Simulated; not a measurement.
# MgB: the effect of target pressure

MgB:

```
CELL_PARAMETERS angstrom
2.89515 0.00000 0.00000
0.00000 2.89515 0.00000
0.00000 0.00000 2.89515
ATOMIC_POSITIONS crystal
Mg 0.00000 0.00000 0.00000
B 0.50000 0.50000 0.50000
```

The cell was built by a generator and needn't be a form met in nature.

Alike in all runs:

| Property | Result |
| --- | --- |
| Program | unnamed code |
| Task | relaxation of cell and atoms |
| Functional | r2SCAN |
| Potentials or basis | built-in PAW |
| Cutoff | 500 eV (not typed: the program's choice for these potentials) |
| k mesh | 9 × 9 × 9 |
| Occupations | fermi-dirac, width 0.05 eV |
| Spin | no spin polarisation |

Each run relaxes the cell or the atoms first.

```csv
target pressure,relaxed volume (Å³/atom)
0 GPa,12.02
2 GPa,11.75
5 GPa,?
10 GPa,10.93
20 GPa,10.19
30 GPa,9.63
```

Task: What does the run with target pressure 5 GPa give?

Result: Relaxed volume 11.41 Å³/atom.

Worked out: In Murnaghan's law V^(-B') rises as a straight line in P. The other rows fit best with B' = 3.6, V0 = 12.01 Å³/atom and B0 = 89 GPa, which gives 11.41 Å³/atom at 5 GPa, against the run's 11.41.

Caveats: the plane-wave basis is chosen anew once the cell has moved, so the energies of steps on either side of that aren't comparable; the PAW data sets come from PBE, with cores solved anew for the run's functional, which leaves a small shift of forces and pressure; the volume moved by over 15 % (some runs).

Timing: 6 timed runs behind this (r2SCAN cell relaxation; inputs of 2 atoms) took 4.2 to 5.8 s of wall time each (median 4.8 s), on 2 threads of Arm Neoverse V2. Launch command: `dft run input.yaml --threads 2 --pin off --max-ram 5632MiB --backend cpu --events-out ev --progress --plain --runs-dir out`. The hosts were shared with other jobs. The program was a development build.
